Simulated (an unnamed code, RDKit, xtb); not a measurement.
**C3H9Sn: a search for the lowest isomer**

Task: start from the formula C3H9Sn (odd number of electrons), draw up candidate structures, narrow them down in stages, and characterise the one that lies lowest at 600 K.

The funnel: GFN2-xTB relaxations, single points with a density functional, relaxations at PBE0-D3(BJ)/def2-SVP, harmonic vibrations, and a last energy at a higher level. All values are calculated.

## (1) Possible bonding patterns

All bonding patterns within simple valence rules are listed by program: one Lewis structure each, at most two rings and one unusual centre or charged pair. O–O, O–halogen and N–halogen bonds and N–N–N chains are not drawn. That gives 13 candidates.

| label | SMILES | spin |
| --- | --- | --- |
| c005 | C[CH][CH2][SnH3] | doublet |
| c022 | CC[CH][SnH3] | doublet |
| c031 | C[CH2][SnH][CH3] | doublet |
| c041 | [CH2][SnH]([CH3])[CH3] | doublet |
| c048 | [CH2][CH](C)[SnH3] | doublet |
| c359 | C[C](C)[SnH3] | doublet |
| c395 | CC[CH2][SnH2] | doublet |
| c522 | [CH2][SnH2][CH2]C | doublet |
| c566 | C[CH](C)[SnH2] | doublet |
| c576 | C[CH][SnH2][CH3] | doublet |
| c704 | [CH2][CH2][SnH2][CH3] | doublet |
| c864 | [CH2]C[CH2][SnH3] | doublet |
| c999 | [CH3][Sn]([CH3])[CH3] | doublet |

Candidates are built by distance geometry, with a force field where one applies, in up to four conformers (letters a to d).

**Question.** With final energies at CCSD(T)/def2-SVP + MP2/def2-TZVPP - MP2/def2-SVP, which structure will this search put lowest in free energy, and by what margin?

| quantity | value |
| --- | --- |
| lowest structure found | [CH3][Sn]([CH3])[CH3], doublet, C3v |
| next finalist | C[CH2][SnH][CH3], doublet, 7.9 kcal/mol higher in G |
| share at equilibrium, among the finalists | 99.8 % |
| harmonic wavenumbers, lowest and highest (PBE0-D3(BJ)/def2-SVP) | 88 and 3192 cm⁻¹ |
| rotational constants, same geometry | 0.131, 0.131, 0.08235 cm⁻¹ |
| dipole moment (PBE0/def2-TZVPD) | 0.33 D |
| HOMO energy (highest over α and β) (PBE0/def2-TZVPD) | -5.35 eV |
| LUMO energy (lowest over α and β) (PBE0/def2-TZVPD) | -2.43 eV |
| vertical ionisation energy (to the singlet cation) | 7.22 eV |
| vertical electron affinity | 0.85 eV |
| vertical quartet less doublet | +6.35 eV |

The lowest structure found is `[CH3][Sn]([CH3])[CH3]`. The margin of 7.9 kcal/mol over the next finalist is beyond the usual error of the last level; it says nothing of structures that weren't ranked. HF/STO-3G, r2SCAN-D4/def2-SVP, PBE0-D3(BJ)/def2-SVP, HF/def2-SVP and MP2/def2-SVP already put its bonding pattern lowest among the structures in one piece; GFN2-xTB favours the doublet C[CH](C)[SnH2] (c566a, not a finalist). Spin-orbit coupling, which matters for elements this heavy, is left out. 2 minima inside the window were never screened. The search is not exhaustive (a finite list of starts, one conformer a finalist), so a lower isomer can't be ruled out. Patterns outside the rules of the enumeration were met only by chance.

One program was a development build of the unnamed code.
